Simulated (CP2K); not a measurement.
**C3H3F2NO (SMILES NC1=C(F)C1(O)F): GFN2-xTB**

What is the vertical ionisation energy of C3H3F2NO at GFN2-xTB? 

Program for the calculation: CP2K 2026.2.

3 further runs of the same task are left out: 2 that didn't finish, 1 set aside as unsound or not needed.

**1. The molecule**

C3H3F2NO: 10 atoms, total charge 0, spin state singlet. As SMILES, `NC1=C(F)C1(O)F`. Geometry: a rough force-field guess. This is one conformer, not always the lowest.

Bond lengths: N1–C2 1.346 Å, C2–C3 1.350 Å, C3–F4 1.243 Å, C2–C5 1.471 Å, C3–C5 1.452 Å, C5–O6 1.456 Å, C5–F7 1.411 Å, N1–H8 1.016 Å, N1–H9 1.014 Å, O6–H10 0.987 Å. Some angles: N1–C2–C3 128.3°, N1–C2–C5 129.2°, C3–C2–C5 61.8°, C2–C3–F4 121.2°, C2–C3–C5 63.2°, F4–C3–C5 128.2°, C2–C5–C3 55.0°, C2–C5–O6 119.8°, C2–C5–F7 114.4°, C3–C5–O6 122.7°.

**2. Energy and gradient at GFN2-xTB**

File molecule.pdb:

```
HETATM    1 N    MOL A   1      -0.407  -0.107   1.407  1.00  0.00           N
HETATM    2 C    MOL A   1       0.448  -0.441   0.423  1.00  0.00           C
HETATM    3 C    MOL A   1       0.178  -1.068  -0.742  1.00  0.00           C
HETATM    4 F    MOL A   1      -0.976  -1.436  -1.023  1.00  0.00           F
HETATM    5 C    MOL A   1       0.743   0.267  -0.832  1.00  0.00           C
HETATM    6 O    MOL A   1      -0.046   1.431  -1.208  1.00  0.00           O
HETATM    7 F    MOL A   1       2.117   0.368  -1.135  1.00  0.00           F
HETATM    8 H    MOL A   1      -1.346  -0.409   1.162  1.00  0.00           H
HETATM    9 H    MOL A   1      -0.180  -0.450   2.334  1.00  0.00           H
HETATM   10 H    MOL A   1      -0.448   1.793  -0.382  1.00  0.00           H
END
```

File qs.inp:

```
&FORCE_EVAL
 METHOD Quickstep
 &DFT
  &QS
   METHOD XTB
   EPS_DEFAULT 1.0E-10
   &XTB
    GFN_TYPE TBLITE
    &TBLITE
     METHOD GFN2
    &END TBLITE
    CHECK_ATOMIC_CHARGES F
   &END XTB
  &END QS
  &POISSON
   PERIODIC NONE
   POISSON_SOLVER ANALYTIC
  &END POISSON
  &SCF
   SCF_GUESS ATOMIC
   EPS_SCF 1.0E-07
   MAX_SCF 150
   ADDED_MOS 4
   &DIAGONALIZATION
    ALGORITHM STANDARD
   &END DIAGONALIZATION
   &MIXING
    METHOD DIRECT_P_MIXING
    ALPHA 0.4
   &END MIXING
   &SMEAR ON
    METHOD FERMI_DIRAC
    ELECTRONIC_TEMPERATURE [K] 300
   &END SMEAR
  &END SCF
  &PRINT
   &MOMENTS
    PERIODIC F
    REFERENCE COM
    MAX_MOMENT 1
   &END MOMENTS
   &MO ON
    ENERGIES T
    OCCUPATION_NUMBERS T
    NDIGITS 6
    &EACH
     QS_SCF 0
    &END EACH
    ADD_LAST NUMERIC
   &END MO
   &HIRSHFELD OFF
   &END HIRSHFELD
  &END PRINT
 &END DFT
 &SUBSYS
  &CELL
   ABC 11.5 11.2 11.5
   PERIODIC NONE
  &END CELL
  &TOPOLOGY
   COORD_FILE_NAME molecule.pdb
   COORD_FILE_FORMAT PDB
   CONN_FILE_FORMAT OFF
   &CENTER_COORDINATES
   &END CENTER_COORDINATES
  &END TOPOLOGY
 &END SUBSYS
 &PRINT
  &FORCES ON
  &END FORCES
 &END PRINT
&END FORCE_EVAL
&GLOBAL
 PROJECT qs
 RUN_TYPE ENERGY_FORCE
 PRINT_LEVEL MEDIUM
&END GLOBAL
```

Run with:

```sh
$ OMP_NUM_THREADS=1 cp2k.psmp -i qs.inp -o qs.out
```

What it wrote:

```text
CP2K| version string:                                       CP2K version 2026.2
[...]
 GLOBAL| Method name                                                        CP2K
[...]
 GLOBAL| Run type                                                   ENERGY_FORCE
[...]
                             - Atoms:                                         10
[...]
                             - Spherical basis functions:                     31
[...]
 Number of electrons:                                                         40
[...]
  *** SCF run converged in    17 steps ***
[...]
  Fermi energy:                                                -0.34643797341264
[...]
 TB_DIPOLE| Moment [Debye]         -1.84289128      -0.25886981       3.56004065
 TB_DIPOLE| Derivative [a.u.]       0.00000000       0.00000000       0.00000000
[...]
 ENERGY| Total FORCE_EVAL ( QS ) energy [hartree]            -24.229027404906734
 FORCES| Atomic forces [hartree/bohr]
 FORCES|   Atom     x               y               z               |f|
 FORCES|      1 -1.03136881E-02  1.11770324E-03  3.67369402E-02   3.81736061E-02
 FORCES|      2  1.86491741E-02  6.85048492E-03  7.75596901E-03   2.13278197E-02
 FORCES|      3  5.25114884E-02  2.64104008E-02  1.57719596E-02   6.08581991E-02
 FORCES|      4 -9.09960436E-02 -5.37795610E-02 -5.05122715E-02   1.17149523E-01
 FORCES|      5  2.37392250E-02  4.91195745E-02 -1.81926363E-02   5.75087421E-02
 FORCES|      6  2.99745145E-02 -3.32316423E-02  2.30036985E-02   5.03188207E-02
 FORCES|      7 -2.83450048E-02  8.06241332E-03 -4.78757423E-03   2.98556975E-02
 FORCES|      8 -6.48818041E-03 -6.70237209E-03  4.49624582E-03   1.03554094E-02
 FORCES|      9  1.75380711E-03  8.35485252E-03  1.38773838E-03   8.64900097E-03
 FORCES|     10  9.51470780E-03 -6.20185384E-03 -1.56600695E-02   1.93450364E-02
 FORCES| Sum     8.32667268E-17 -1.86482774E-16  1.35308431E-16
 FORCES| Total atomic force                                       2.44984784E-16
[...]
```

Run time: 0.46 s. Hardware: 1 thread of Arm Neoverse N1, shared host; peak memory 0.14 GiB.

**3. The doublet cation**

molecule.pdb is that of step 2.

File mol.inp:

```
&GLOBAL
  PROJECT_NAME mol
  RUN_TYPE ENERGY_FORCE
  PRINT_LEVEL MEDIUM
&END GLOBAL
&FORCE_EVAL
  METHOD Quickstep
  &DFT
    CHARGE 1
    MULTIPLICITY 2
    SPIN_POLARIZED T
    &QS
      METHOD XTB
      EPS_DEFAULT 1.0E-10
      &XTB
        GFN_TYPE TBLITE
        &TBLITE
          METHOD GFN2
        &END TBLITE
        CHECK_ATOMIC_CHARGES F
      &END XTB
    &END QS
    &POISSON
      PERIODIC NONE
      POISSON_SOLVER ANALYTIC
    &END POISSON
    # SCF settings
    &SCF
      SCF_GUESS ATOMIC
      EPS_SCF 1.0E-07
      MAX_SCF 150
      ADDED_MOS 4
      &DIAGONALIZATION
        ALGORITHM STANDARD
      &END DIAGONALIZATION
      &MIXING
        METHOD DIRECT_P_MIXING
        ALPHA 0.4
      &END MIXING
      &SMEAR ON
        METHOD FERMI_DIRAC
        ELECTRONIC_TEMPERATURE [K] 300
        FIXED_MAGNETIC_MOMENT 1.0
      &END SMEAR
    &END SCF
    # extra output
    &PRINT
      &MOMENTS
        PERIODIC F
        REFERENCE COM
        MAX_MOMENT 1
      &END MOMENTS
      &MO ON
        ENERGIES T
        OCCUPATION_NUMBERS T
        NDIGITS 6
        &EACH
          QS_SCF 0
        &END EACH
        ADD_LAST NUMERIC
      &END MO
      &HIRSHFELD OFF
      &END HIRSHFELD
    &END PRINT
  &END DFT
  # atoms, cell and kinds
  &SUBSYS
    # vacuum box
    &CELL
      ABC 11.5 11.2 11.5
      PERIODIC NONE
    &END CELL
    &TOPOLOGY
      COORD_FILE_NAME molecule.pdb
      COORD_FILE_FORMAT PDB
      CONN_FILE_FORMAT OFF
      &CENTER_COORDINATES
      &END CENTER_COORDINATES
    &END TOPOLOGY
  &END SUBSYS
  # extra output
  &PRINT
    &FORCES ON
    &END FORCES
  &END PRINT
&END FORCE_EVAL
```

Run with:

```sh
$ OMP_NUM_THREADS=1 cp2k.psmp mol.inp > mol.out
```

What it wrote:

```text
CP2K| version string:                                       CP2K version 2026.2
[...]
 GLOBAL| Method name                                                        CP2K
[...]
 GLOBAL| Run type                                                   ENERGY_FORCE
[...]
                             - Atoms:                                         10
[...]
                             - Spherical basis functions:                     31
[...]
 Number of electrons:                                                         20
[...]
  *** SCF run converged in    22 steps ***
[...]
  Fermi energy:                                                -0.64696045789096
[...]
 TB_DIPOLE| Moment [Debye]         -3.14143968      -0.76660501       6.02389681
 TB_DIPOLE| Derivative [a.u.]       0.00000000       0.00000000       0.00000000
[...]
 ENERGY| Total FORCE_EVAL ( QS ) energy [hartree]            -23.691631953565462
 FORCES| Atomic forces [hartree/bohr]
 FORCES|   Atom     x               y               z               |f|
 FORCES|      1  1.51204318E-02 -1.41808477E-02 -1.51523200E-03   2.07850867E-02
 FORCES|      2 -2.87043225E-03  1.92945139E-02  7.31524657E-02   7.57086579E-02
 FORCES|      3  2.66896806E-02 -1.16493861E-02 -2.95147599E-02   4.14628545E-02
 FORCES|      4 -5.17683708E-02 -3.40041772E-02 -2.62358026E-02   6.72648915E-02
 FORCES|      5  2.56438996E-02  8.97858923E-02 -5.38860797E-02   1.07809209E-01
 FORCES|      6  4.21079887E-02 -5.64591542E-02  2.99592883E-02   7.65393870E-02
 FORCES|      7 -4.76852968E-02  2.10090488E-04  6.69795256E-03   4.81538601E-02
 FORCES|      8 -1.44302003E-02  4.57324023E-03  7.04723646E-03   1.66975671E-02
 FORCES|      9  2.47251587E-03  9.37474575E-04  1.02996378E-02   1.06336603E-02
 FORCES|     10  4.71978361E-03  1.49235379E-03 -1.60047066E-02   1.67527344E-02
 FORCES| Sum     2.32452946E-16 -1.66967135E-16  3.46944695E-17
 FORCES| Total atomic force                                       2.88298634E-16
[...]
```

Run time: 0.53 s. Hardware: 1 thread of Arm Neoverse N1, shared host; peak memory 0.14 GiB.

**4. Results**

Level: GFN2-xTB.

```
                                                   quantity         value
                             singlet C3H3F2NO: total energy  -24.22903 Eh
singlet C3H3F2NO: dipole moment (from atomic charges alone)        4.02 D
                              singlet C3H3F2NO: HOMO energy     -11.00 eV
                              singlet C3H3F2NO: LUMO energy      -8.55 eV
                            singlet C3H3F2NO: HOMO–LUMO gap       2.45 eV
                 singlet C3H3F2NO: largest force on an atom    6.024 eV/Å
                               doublet cation: total energy  -23.69163 Eh
         doublet cation: HOMO energy (highest over α and β)     -18.47 eV
          doublet cation: LUMO energy (lowest over α and β)     -18.19 eV
                   doublet cation: largest force on an atom    5.544 eV/Å
         vertical ionisation energy (to the doublet cation)     14.623 eV
```

What this shows: Removing an electron at fixed nuclei costs 14.62 eV (337 kcal/mol). No empirical shift is applied, and without it xTB methods put this difference several eV too high. The dipole (singlet C3H3F2NO) comes from point charges on the atoms alone, without atomic dipoles, so it is partial.
